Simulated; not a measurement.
# CBrF3: the cost of one run

Computed with an electronic-structure code (the levels named in each step, unless a step's input says otherwise).

## (1) The structure to begin with

Bond lengths: F1–C2 1.318 Å, C2–F3 1.319 Å, C2–F4 1.319 Å, C2–Br5 1.939 Å. Angles: F1–C2–F3 108.9°, F1–C2–F4 108.9°, F1–C2–Br5 110.1°, F3–C2–F4 108.9°, F3–C2–Br5 110.1°, F4–C2–Br5 110.1°.

As a file:

```xyz
5

F    -1.3354   -0.5762   -1.0775
C    -0.8668    0.0337   -0.0066
F    -1.3506   -0.5589    1.0676
F    -1.2708    1.2888   -0.0193
Br    1.0711   -0.0416    0.0082
```

## (2) A rough first relaxation, PBE-D4/def2-SVP

This run stands in another session on the same molecule. It ended at:

```xyz
5

F    -1.3398   -0.5842   -1.0916
C    -0.8698    0.0338   -0.0064
F    -1.3553   -0.5668    1.0817
F    -1.2743    1.3052   -0.0195
Br    1.0868   -0.0422    0.0082
```

## (3) Relaxation, HF/STO-3G

The input, input.yaml:

```yaml
crystal:
  periodic: [false, false, false]
  atoms:
    - { symbol: F, position_ang: [-1.3397538, -0.58423601, -1.09155592] }
    - { symbol: C, position_ang: [-0.86978878, 0.03378537, -0.00639685] }
    - { symbol: F, position_ang: [-1.35532224, -0.56678278, 1.0817013] }
    - { symbol: F, position_ang: [-1.27434229, 1.30522347, -0.0195071] }
    - { symbol: Br, position_ang: [1.08676711, -0.04224004, 0.00822857] }
basis:
  gaussian: { orbitals: STO-3G }
hamiltonian:
  xc: hf
relax:
  f_tol: 0.002
  max_steps: 150
```

Run with:

```console
$ dft run input.yaml --threads 2 --pin off --max-ram 5120MiB --backend cpu --events-out ev --progress --plain --runs-dir out
```

Q: Estimate wall time and peak memory on 2 threads of AMD EPYC 9R45 (Zen 5), shared host.

About 1.5 s, with a peak of 0.11 GiB.
